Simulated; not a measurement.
# InGa15N16: gaps at several levels of theory

Aim: the gap, band edges and levels at named points of InGa15N16.

Computed with an electronic-structure code (DFT PBEsol, scalar-relativistic, plane waves, PAW, unless a step's input says otherwise).

That is the level of the relaxation; later steps name their own.

## 1. The starting structure

Symmetry: P3m1, No. 156, trigonal system. The conventional cell has a = 6.386 Å, b = 6.386 Å, c = 10.374 Å, α = 90.00°, β = 90.00°, γ = 120.00°. In (site symmetry 3m) has 4 N at 1.95 Å as nearest neighbours. Ga (site symmetry 3m) has 4 N at 1.95 Å as nearest neighbours. Around Ga (site symmetry m) lie 4 N at 1.95 Å. Only part of the 16 independent sites is listed.

Coordinates:

```cif
data_structure
_symmetry_space_group_name_H-M 'P3m1'
_symmetry_Int_Tables_number 156
_cell_length_a 6.3860
_cell_length_b 6.3860
_cell_length_c 10.3742
_cell_angle_alpha 90.000
_cell_angle_beta 90.000
_cell_angle_gamma 120.000
_cell_volume 366.38
loop_
_atom_site_label
_atom_site_type_symbol
_atom_site_symmetry_multiplicity
_atom_site_Wyckoff_symbol
_atom_site_fract_x
_atom_site_fract_y
_atom_site_fract_z
_atom_site_occupancy
In1 In 1 a 0.00000 0.00000 0.50000 1
Ga1 Ga 1 a 0.00000 0.00000 0.00000 1
Ga2 Ga 3 d 0.50000 0.00000 0.50000 1
Ga3 Ga 3 d 0.50000 0.00000 0.00000 1
Ga4 Ga 3 d 0.33333 0.16667 0.25000 1
Ga5 Ga 3 d 0.33333 0.16667 0.75000 1
Ga6 Ga 1 b 0.33333 0.66667 0.25000 1
Ga7 Ga 1 b 0.33333 0.66667 0.75000 1
N1 N 1 a 0.00000 0.00000 0.31250 1
N2 N 1 a 0.00000 0.00000 0.81250 1
N3 N 3 d 0.50000 0.00000 0.31250 1
N4 N 3 d 0.50000 0.00000 0.81250 1
N5 N 3 d 0.33333 0.16667 0.06250 1
N6 N 3 d 0.33333 0.16667 0.56250 1
N7 N 1 b 0.33333 0.66667 0.06250 1
N8 N 1 b 0.33333 0.66667 0.56250 1
```

## 2. Probe: one point at the start

The input, input.yaml:

```yaml
crystal:
  lattice:
    - [6.38596421, 0.0, 0.0]
    - [-3.19298211, -5.53040724, 0.0]
    - [0.0, 0.0, -10.3741796]
  atoms:
    - { symbol: In, position: [0.83333333, 0.16666667, 0.5] }
    - { symbol: Ga, position: [0.83333333, 0.16666667, 0.0] }
    - { symbol: Ga, position: [0.33333333, 0.16666667, 0.5] }
    - { symbol: Ga, position: [0.33333333, 0.16666667, 0.0] }
    - { symbol: Ga, position: [0.83333333, 0.66666667, 0.5] }
    - { symbol: Ga, position: [0.83333333, 0.66666667, 0.0] }
    - { symbol: Ga, position: [0.33333333, 0.66666667, 0.5] }
    - { symbol: Ga, position: [0.33333333, 0.66666667, 0.0] }
    - { symbol: Ga, position: [0.16666667, 0.33333333, 0.25] }
    - { symbol: Ga, position: [0.16666667, 0.33333333, 0.75] }
    - { symbol: Ga, position: [0.66666667, 0.33333333, 0.25] }
    - { symbol: Ga, position: [0.66666667, 0.33333333, 0.75] }
    - { symbol: Ga, position: [0.16666667, 0.83333333, 0.25] }
    - { symbol: Ga, position: [0.16666667, 0.83333333, 0.75] }
    - { symbol: Ga, position: [0.66666667, 0.83333333, 0.25] }
    - { symbol: Ga, position: [0.66666667, 0.83333333, 0.75] }
    - { symbol: "N", position: [0.83333333, 0.16666667, 0.3125] }
    - { symbol: "N", position: [0.83333333, 0.16666667, 0.8125] }
    - { symbol: "N", position: [0.33333333, 0.16666667, 0.3125] }
    - { symbol: "N", position: [0.33333333, 0.16666667, 0.8125] }
    - { symbol: "N", position: [0.83333333, 0.66666667, 0.3125] }
    - { symbol: "N", position: [0.83333333, 0.66666667, 0.8125] }
    - { symbol: "N", position: [0.33333333, 0.66666667, 0.3125] }
    - { symbol: "N", position: [0.33333333, 0.66666667, 0.8125] }
    - { symbol: "N", position: [0.16666667, 0.33333333, 0.0625] }
    - { symbol: "N", position: [0.16666667, 0.33333333, 0.5625] }
    - { symbol: "N", position: [0.66666667, 0.33333333, 0.0625] }
    - { symbol: "N", position: [0.66666667, 0.33333333, 0.5625] }
    - { symbol: "N", position: [0.16666667, 0.83333333, 0.0625] }
    - { symbol: "N", position: [0.16666667, 0.83333333, 0.5625] }
    - { symbol: "N", position: [0.66666667, 0.83333333, 0.0625] }
    - { symbol: "N", position: [0.66666667, 0.83333333, 0.5625] }
basis:
  ecutwfc: 420
kpoints:
  mp_grid: { grid: [3, 3, 2] }
hamiltonian:
  xc: pbesol
scf:
  occupations: { method: gaussian, width: 0.1 }
output:
  forces: true
  stress: true
  eigenvalues: true
```

Started as:

```console
> dft run input.yaml --threads 8 --pin off --max-ram 22528MiB --backend cpu --events-out ev --progress --plain --runs-dir out
```

Output:

```text
[... 38 lines left out ...]
SCF 1 converged in 8 iterations: F = -67745.099432 eV  dr2 = 4.67e-8
SCF converged after 8 iterations
Free energy (F): -67745.099432 eV
Harris-Foulkes:  -67745.099432 eV  (|F-HF|=4.48e-8)
Internal energy: -67745.099432 eV  (E = F + TS)
E sigma→0 (E₀):  -67745.099432 eV
Fermi energy:    10.753840 eV
--- Per-component energies (eV) ---
  E_band       = -44.436646
  E_kinetic    = 4086.582754
  E_local      = -30366.263748  (includes V_loc(G=0)·N_el)
  E_nonlocal   = 7551.674791
  E_hartree    = 13878.980890
  E_xc         = -2190.832797
  E_vxc        = -2187.305905  (∫ρ·V_xc dr)
  E_paw        = -35351.817739  (= ΣΔE_a)
  E_vpaw       = -6887.086567  (= ΣTr[D̂ρ^β])
  E_aug_tail   = 0.001029  (compensation charges beyond the density's cutoff)
  E_ewald      = -25367.054763
  E_core_change = 13.630151  (= ΣΔE_core)
  E_smearing   = -0.000000  (= −TS)
  E_closure    = -0.000000  (closes the sum)
  Σ components = -67745.099432   (vs F -67745.099432, Δ=0.00e0)
--- Forces (eV/Å), atoms counted from 1 ---
  atom   1  In     0.00000000    -0.00000000    -0.28809864
  atom   2  Ga    -0.00000000    -0.00000000    -0.19636846
  atom   3  Ga    -0.00000000    -0.25809615    -0.30106763
  atom   4  Ga    -0.00000000    -0.00597659    -0.10954369
  atom   5  Ga    -0.22351783     0.12904808    -0.30106763
  atom   6  Ga    -0.00517588     0.00298830    -0.10954369
  atom   7  Ga     0.22351783     0.12904808    -0.30106763
  atom   8  Ga     0.00517588     0.00298830    -0.10954369
  atom   9  Ga    -0.04049549     0.02338008     0.06237217
  atom  10  Ga     0.18456670    -0.10655963    -0.12250602
  atom  11  Ga     0.04049549     0.02338008     0.06237217
  atom  12  Ga    -0.18456670    -0.10655963    -0.12250602
  atom  13  Ga     0.00000000     0.00000000    -0.06714353
  atom  14  Ga     0.00000000     0.00000000    -0.19584863
  atom  15  Ga    -0.00000000    -0.04676017     0.06237217
  atom  16  Ga     0.00000000     0.21311926    -0.12250602
  atom  17  N      0.00000000    -0.00000000     3.95818537
  atom  18  N      0.00000000    -0.00000000     0.19908941
  atom  19  N      0.00000000     0.02191565     0.09617791
  atom  20  N      0.00000000     0.03108347     0.09766271
  atom  21  N      0.01897951    -0.01095782     0.09617791
  atom  22  N      0.02691908    -0.01554174     0.09766271
  atom  23  N     -0.01897951    -0.01095782     0.09617791
  atom  24  N     -0.02691908    -0.01554174     0.09766271
  atom  25  N      0.02070099    -0.01195172     0.14418199
  atom  26  N      2.95643757    -1.70690003    -1.08663588
  atom  27  N     -0.02070099    -0.01195172     0.14418199
  atom  28  N     -2.95643757    -1.70690002    -1.08663588
  atom  29  N      0.00000000     0.00000000     0.09282179
  atom  30  N     -0.00000000     0.00000000     0.15536315
  atom  31  N      0.00000000     0.02390345     0.14418199
  atom  32  N      0.00000000     3.41380005    -1.08663588
  max |Σ_I F_I| component: 7.49e-5 eV/Å
--- Stress (GPa, compression-positive) ---
        3.035341      -0.000000      -0.000000
       -0.000000       3.035341       0.000000
        0.000000       0.000000       5.033236
  P = ⅓ Tr σ = 3.7013 GPa (37.013 kbar)
--- Band table (eV; the first three rows and the last of 6) ---
  k-point 0: bands = ["-6.1926", "-5.7063", "-5.6144", "-5.4586", "-5.4586", "-5.3942", "-5.2686", "-5.2059", "-5.2059", "-5.1973", "-5.1315", "-5.1283", "-5.1283", "-5.0969", "-5.0848", "-5.0848", "-3.6853", "-3.6735", "-3.6735", "-3.6423", "-3.6423", "-3.6365", "-3.6365", "-3.6336", "-3.6336", "-3.6291", "-3.6169", "-3.6169", "-3.6139", "-3.6078", "-3.6061", "-3.6061", "-3.5956", "-3.5951", "-3.5951", "-3.5889", "-3.5889", "-3.5041", "-3.5041", "-3.5007", "-3.5007", "-3.4995", "-3.4918", "-3.4867", "-3.4656", "-3.4656", "-3.4530", "-3.4491", "-3.4491", "-3.4156", "-3.4156", "-3.4053", "-3.4049", "-3.4049", "-3.3968", "-3.3929", "-3.3929", "-3.3843", "-3.3820", "-3.3820", "-3.3617", "-3.3617", "-3.3575", "-3.3575", "-3.3531", "-3.3461", "-3.3407", "-3.3380", "-3.3380", "-3.3275", "-3.3275", "-3.3171", "-3.3137", "-3.3137", "-3.3078", "-3.2957", "-3.2957", "-3.2836", "-3.2124", "-3.2124", "-3.1831", "-2.8023", "-2.8023", "-2.1478", "-2.1022", "-2.1022", "-2.0063", "-1.9324", "-1.9323", "-1.9323", "-1.7921", "-1.7300", "-1.7300", "-1.3232", "-1.3018", "-1.3018", "2.6552", "3.1291", "3.1291", "3.1460", "3.1887", "3.1887", "3.2388", "3.3146", "3.3146", "3.4241", "4.5083", "4.5083", "4.5965", "5.5346", "5.5346", "5.5449", "5.9453", "6.0029", "6.9931", "7.0457", "7.0457", "7.5470", "7.5470", "7.5623", "7.8013", "7.8225", "7.8225", "7.8320", "7.8647", "7.8647", "7.8851", "7.8851", "7.8877", "7.9574", "7.9574", "8.0956", "8.7570", "8.7570", "8.7897", "8.8958", "8.8958", "9.2453", "9.2453", "9.3985", "9.3985", "9.8114", "9.9025", "9.9025", "11.6012", "13.8819", "13.9087", "13.9580", "14.0113", "14.0113", "14.1208", "14.1208", "14.1279", "14.2438", "14.7252", "14.7252", "14.8738", "15.2706", "15.2706", "15.4046", "15.7220", "15.7220", "15.8222", "17.4483", "17.4483", "17.5310"]
  k-point 1: bands = ["-6.0427", "-5.9957", "-5.5260", "-5.4528", "-5.4528", "-5.3119", "-5.2836", "-5.2191", "-5.2118", "-5.2118", "-5.1485", "-5.1365", "-5.1365", "-5.0860", "-5.0781", "-5.0781", "-3.6741", "-3.6741", "-3.6499", "-3.6499", "-3.6420", "-3.6420", "-3.6408", "-3.6344", "-3.6239", "-3.6230", "-3.6230", "-3.6153", "-3.6153", "-3.6132", "-3.6033", "-3.6033", "-3.5763", "-3.5736", "-3.5736", "-3.5534", "-3.5463", "-3.5463", "-3.5450", "-3.5399", "-3.5399", "-3.5360", "-3.5360", "-3.5326", "-3.4688", "-3.4688", "-3.4564", "-3.4468", "-3.4468", "-3.4352", "-3.4312", "-3.4312", "-3.4298", "-3.4201", "-3.4075", "-3.4075", "-3.3895", "-3.3895", "-3.3820", "-3.3820", "-3.3601", "-3.3572", "-3.3572", "-3.3439", "-3.3439", "-3.3408", "-3.3374", "-3.3374", "-3.3233", "-3.3233", "-3.3172", "-3.3114", "-3.3114", "-3.3043", "-3.3000", "-3.3000", "-3.2891", "-3.2628", "-3.2113", "-3.2113", "-2.8024", "-2.8024", "-2.6094", "-2.4944", "-2.1070", "-2.1030", "-2.1030", "-2.0266", "-1.9464", "-1.9464", "-1.7060", "-1.7060", "-1.7049", "-1.3823", "-1.3040", "-1.3040", "3.0121", "3.0121", "3.0285", "3.0648", "3.0648", "3.1363", "3.7184", "3.7799", "3.8882", "3.8882", "3.9139", "3.9297", "3.9297", "4.0757", "6.4465", "6.4465", "6.4776", "6.4776", "6.4914", "6.5517", "7.1856", "7.2499", "7.2499", "7.2624", "7.3170", "7.3170", "8.0580", "8.0708", "8.0708", "8.0875", "8.0875", "8.1395", "8.2495", "8.4514", "8.4633", "8.5129", "8.5139", "8.5139", "8.6095", "8.6095", "8.8862", "8.8862", "9.0022", "9.0022", "9.6395", "9.6395", "9.8072", "9.8072", "12.7613", "12.8502", "13.9280", "13.9280", "13.9527", "14.0260", "14.0358", "14.0358", "14.0683", "14.1854", "14.7286", "14.7286", "14.7429", "14.7930", "14.7930", "15.1049", "17.2505", "17.2505", "17.2614", "17.2614", "17.2875", "17.3338"]
  k-point 2: bands = ["-5.9494", "-5.6134", "-5.5250", "-5.4601", "-5.4424", "-5.3840", "-5.2906", "-5.2386", "-5.2095", "-5.2017", "-5.1700", "-5.1360", "-5.1236", "-5.1190", "-5.0926", "-5.0861", "-3.6537", "-3.6437", "-3.6423", "-3.6360", "-3.6279", "-3.6228", "-3.6093", "-3.6030", "-3.6005", "-3.5993", "-3.5982", "-3.5931", "-3.5900", "-3.5834", "-3.5814", "-3.5812", "-3.5760", "-3.5527", "-3.5524", "-3.5457", "-3.5444", "-3.5258", "-3.5226", "-3.5207", "-3.5163", "-3.5093", "-3.4907", "-3.4867", "-3.4716", "-3.4686", "-3.4587", "-3.4540", "-3.4504", "-3.4483", "-3.4379", "-3.4309", "-3.4294", "-3.4292", "-3.4256", "-3.4197", "-3.4179", "-3.4150", "-3.4121", "-3.4113", "-3.4029", "-3.3991", "-3.3850", "-3.3759", "-3.3704", "-3.3583", "-3.3572", "-3.3547", "-3.3431", "-3.3404", "-3.3380", "-3.3347", "-3.3295", "-3.3233", "-3.3116", "-3.3082", "-3.2993", "-3.2584", "-3.2512", "-3.1104", "-3.0557", "-2.9180", "-2.8167", "-2.8073", "-2.4559", "-2.3940", "-2.2677", "-2.2171", "-1.9437", "-1.9241", "-1.8396", "-1.7134", "-1.6673", "-1.3415", "-1.1438", "-1.1017", "3.0465", "3.6065", "3.6125", "3.6399", "3.6713", "3.7432", "3.7693", "3.8670", "4.3033", "4.3856", "4.7155", "4.7799", "4.8767", "5.5720", "5.5794", "5.7915", "5.8302", "5.9491", "6.1345", "6.1467", "6.7068", "6.7159", "6.7353", "6.7985", "7.0842", "7.4021", "7.6847", "7.7151", "7.7530", "7.8081", "8.0299", "8.0351", "8.0968", "8.1011", "8.1138", "8.1141", "8.1419", "8.1557", "8.2006", "8.2282", "8.3119", "8.3608", "8.5760", "8.8483", "8.9467", "9.1460", "9.5192", "9.6547", "13.1354", "14.5103", "14.5440", "14.5714", "14.8129", "14.8679", "15.0670", "15.1348", "15.1486", "15.1760", "15.2690", "15.4754", "15.4810", "15.5508", "16.0206", "16.0712", "16.3963", "16.4711", "16.5787", "17.3878", "17.4493", "17.5026"]
  k-point 5: bands = ["-5.6468", "-5.5830", "-5.5259", "-5.4880", "-5.4404", "-5.4396", "-5.3311", "-5.3118", "-5.2301", "-5.1573", "-5.1484", "-5.1418", "-5.1355", "-5.1311", "-5.0941", "-5.0879", "-3.6414", "-3.6188", "-3.6146", "-3.6139", "-3.6123", "-3.6078", "-3.6076", "-3.6055", "-3.5984", "-3.5953", "-3.5940", "-3.5857", "-3.5835", "-3.5779", "-3.5516", "-3.5514", "-3.5464", "-3.5356", "-3.5349", "-3.5336", "-3.5312", "-3.5281", "-3.5269", "-3.5250", "-3.5242", "-3.5202", "-3.5162", "-3.5096", "-3.4966", "-3.4686", "-3.4599", "-3.4467", "-3.4436", "-3.4432", "-3.4393", "-3.4301", "-3.4287", "-3.4267", "-3.4230", "-3.4222", "-3.4222", "-3.4147", "-3.4034", "-3.3995", "-3.3919", "-3.3886", "-3.3867", "-3.3739", "-3.3726", "-3.3698", "-3.3668", "-3.3645", "-3.3605", "-3.3599", "-3.3583", "-3.3481", "-3.3456", "-3.3407", "-3.3407", "-3.2990", "-3.2967", "-3.2942", "-3.0884", "-3.0883", "-3.0800", "-3.0775", "-3.0199", "-2.8925", "-2.7953", "-2.7596", "-1.9899", "-1.9782", "-1.9655", "-1.9520", "-1.7813", "-1.6568", "-1.6026", "-1.5979", "-1.3526", "-1.1180", "3.9266", "3.9521", "3.9584", "3.9598", "4.1067", "4.1224", "4.1407", "4.1495", "4.1754", "4.3113", "4.7350", "4.7880", "5.7623", "5.7733", "5.7878", "5.8015", "5.8701", "5.9169", "6.3181", "6.3339", "6.3432", "6.3939", "6.3943", "6.4079", "6.5731", "6.6492", "7.3144", "7.3164", "7.3362", "7.3652", "7.3714", "7.4235", "7.5756", "7.5972", "7.6182", "7.6365", "8.4299", "8.4644", "8.4683", "8.4733", "8.5642", "8.6900", "8.8410", "8.8480", "8.8611", "8.8991", "8.9183", "9.1252", "14.4965", "14.6120", "14.6398", "14.6528", "14.7280", "14.7350", "15.5222", "15.5926", "16.2584", "16.2724", "16.3223", "16.3344", "16.3543", "16.3650", "16.8736", "16.8757", "16.8941", "16.9073", "16.9378", "16.9438", "16.9846", "17.0152"]
```

Hardware: 8 threads of Intel Xeon 6975P-C (Granite Rapids), shared host; peak memory 1.9 GiB.

The probe gives pressure 3.7 GPa, largest force 3.96 eV/Å, gap on this mesh 1.70 eV. With stress or forces this large, a rough relaxation on a coarse mesh goes ahead of the careful one.

(Part 1 of 4 ends here.)
